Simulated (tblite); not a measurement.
**MoO2F2 (SMILES [O]=[Mo](=[O])([F])[F]) at IPEA1-xTB**

What is the energy change on altering one bond length of MoO2F2 at IPEA1-xTB? 

Program for the calculation: tblite 0.8.0.

6 further runs of the same task are left out: 6 set aside as unsound or not needed.

## (1) The system as given

MoO2F2 has 5 atoms, charge 0, and is taken as a singlet. As SMILES, `[O]=[Mo](=[O])([F])[F]`. Geometry: relaxed at PBE0-D4/def2-TZVP.

Bond lengths: O1–Mo2 1.663 Å, Mo2–O3 1.663 Å, Mo2–F4 1.836 Å, Mo2–F5 1.836 Å. Angles: O1–Mo2–O3 106.6°, O1–Mo2–F4 109.7°, O1–Mo2–F5 109.7°, O3–Mo2–F4 109.7°, O3–Mo2–F5 109.7°, F4–Mo2–F5 111.4°.

## (2) Energy and forces at IPEA1-xTB

File calc.py:

```python
import json
import numpy as np
from tblite.interface import Calculator

symbols = ["O", "Mo", "O", "F", "F"]
numbers = np.array([8, 42, 8, 9, 9])
positions = np.array([
    [0.625000, -1.039600, 1.161700],
    [0.005300, -0.015800, 0.007500],
    [-1.179200, 0.880400, 0.754700],
    [-0.730300, -0.996600, -1.358700],
    [1.328900, 1.097900, -0.606700],
]) / 0.52917721  # angstrom to bohr

tb = Calculator("IPEA1-xTB", numbers, positions, charge=0, uhf=0)
tb.set("accuracy", 0.1)
tb.add("spin-polarization", 1.0)
res = tb.singlepoint()

print(f"total energy: {res.get('energy') * 2625.4996:.8f} kJ/mol")
eps = np.atleast_2d(res.get("orbital-energies")) * 27.211386
occ = np.atleast_2d(res.get("orbital-occupations"))
filled = occ.sum(axis=0) if eps.shape[0] == 1 else occ[0]
homo = np.nonzero(filled > 0.5)[0].max()
print(f"HOMO {eps[0, homo]:.4f} eV")
if homo + 1 < eps.shape[1]:
    print(f"LUMO {eps[0, homo + 1]:.4f} eV, gap {eps[0, homo + 1] - eps[0, homo]:.4f} eV")
mu = res.get("dipole") * 2.541746
print(f"Dipole moment: {np.linalg.norm(mu):.4f} D, components " + " ".join(f"{c:.4f}" for c in mu))
q = res.get("charges")
g = res.get("gradient")
print("atom     charge      dE/dx        dE/dy        dE/dz   (Eh/bohr)")
for i, s in enumerate(symbols):
    print(f"{s:<2}{i + 1:<3} {q[i]:9.4f} {g[i, 0]:12.7f} {g[i, 1]:12.7f} {g[i, 2]:12.7f}")
print(f"gradient norm {np.linalg.norm(g):.6f} Eh/bohr")
out = {k: np.asarray(res.get(k)).tolist() for k in ("energy", "gradient", "charges", "dipole", "orbital-energies", "orbital-occupations")}
out.update(symbols=symbols, positions=(positions * 0.529177210903).tolist())
json.dump(out, open("results.json", "w"))
```

On the command line:

```
$ python calc.py
```

The program printed:

```text
------------------------------------------------------------
  cycle        total energy    energy error   density error
------------------------------------------------------------
      1     -21.71783840090  -2.1778744E+01   8.3632430E-01
      2     -22.06285022254  -3.4501182E-01   3.8681374E-01
      3     -22.38364322520  -3.2079300E-01   2.8707205E-01
      4     -22.50452796415  -1.2088474E-01   7.5292935E-02
      5     -22.51980901867  -1.5281055E-02   4.7950955E-03
      6     -22.51988200741  -7.2988748E-05   2.7799090E-03
      7     -22.51989432716  -1.2319744E-05   6.9092516E-04
      8     -22.51989566364  -1.3364811E-06   3.4363348E-04
      9     -22.51989597660  -3.1295820E-07   4.1847439E-06
     10     -22.51989597667  -6.8876460E-11   2.1984030E-06
     11     -22.51989597668  -8.0468965E-12   3.8876833E-07
------------------------------------------------------------

 total:                                   0.011 sec
total energy: -59125.97787880 kJ/mol
HOMO -13.5036 eV
LUMO -8.2385 eV, gap 5.2651 eV
Dipole moment: 3.4170 D, components 0.9714 0.2194 -3.2686
atom     charge      dE/dx        dE/dy        dE/dz   (Eh/bohr)
O 1     -0.3827   -0.0013769   -0.0029569    0.0119860
Mo2      1.3576   -0.0048380   -0.0011203    0.0164160
O 3     -0.3827   -0.0055013    0.0014276    0.0110769
F 4     -0.2961   -0.0155225   -0.0204234   -0.0275467
F 5     -0.2961    0.0272386    0.0230730   -0.0119321
gradient norm 0.058626 Eh/bohr
```

Wall time 0.37 s (1 thread of Intel Xeon at 2.70GHz, shared host).

## (3) The distorted shape at the same level

File script.py:

```python
import json
import numpy as np
from ase import Atom, Atoms
from tblite.ase import TBLite
from ase.units import Debye

molecule = Atoms([
    Atom("O", (0.845667, -0.745378, 1.571535)),
    Atom("Mo", (0.225967, 0.278422, 0.417335)),
    Atom("O", (-0.958533, 1.174622, 1.164535)),
    Atom("F", (-0.730300, -0.996600, -1.358700)),
    Atom("F", (1.549567, 1.392122, -0.196865)),
])
start = molecule.get_positions()

molecule.calc = TBLite(method="IPEA1-xTB", accuracy=0.1, spin_polarization=1.0, verbosity=0)
print(f"Energy: {molecule.get_potential_energy():.6f} eV")
print(f"Dipole: {np.linalg.norm(molecule.get_dipole_moment()) / Debye:.4f} D")
print("Charges:", np.round(molecule.get_charges(), 4))
print("Forces (eV/angstrom):")
for a, F in zip(molecule, molecule.get_forces()):
    print(f"{a.symbol:<2} {F[0]:11.6f} {F[1]:11.6f} {F[2]:11.6f}")
json.dump(dict(energy=molecule.get_potential_energy(), forces=molecule.get_forces().tolist(), dipole=molecule.get_dipole_moment().tolist(), charges=molecule.get_charges().tolist(),
               symbols=molecule.get_chemical_symbols(), start=start.tolist(), final=molecule.positions.tolist()), open("results.json", "w"))
```

On the command line:

```
$ python script.py
```

The program printed:

```text
Energy: -611.016816 eV
Dipole: 2.8500 D
Charges: [-0.3647  1.4167 -0.3647 -0.4088 -0.2784]
Forces (eV/angstrom):
O    -0.017165    0.191351   -0.753882
Mo   -0.338169   -0.743008   -2.019278
O     0.342239   -0.190886   -0.673917
F     1.560123    2.068254    2.841554
F    -1.547028   -1.325710    0.605523
```

Wall time 0.22 s (1 thread of Intel Xeon at 2.70GHz, shared host).

## (4) Outcome

At IPEA1-xTB:

| quantity | value |
| --- | --- |
| first shape: total energy | -22.51990 Eh |
| first shape: dipole moment | 3.42 D |
| first shape: HOMO energy | -13.50 eV |
| first shape: LUMO energy | -8.24 eV |
| first shape: HOMO–LUMO gap | 5.27 eV |
| first shape: largest force on an atom | 1.936 eV/Å |
| distorted shape: total energy | -22.45445 Eh |
| distorted shape: dipole moment | 2.85 D |
| distorted shape: largest force on an atom | 3.845 eV/Å |
| energy change with the Mo2–F4 bond stretched from 1.836 to 2.386 Å | 1.781 eV |

What this shows: With the Mo2–F4 bond stretched from 1.836 to 2.386 Å the energy rises by 1.78 eV (41 kcal/mol). The first shape isn't relaxed at this level, so the change isn't measured from a minimum. The largest force (first shape) is 1.94 eV/Å: the shape isn't a stationary point for this species at this level. Mulliken charges (first shape) run from -0.38 on O1 to +1.36 on Mo2.
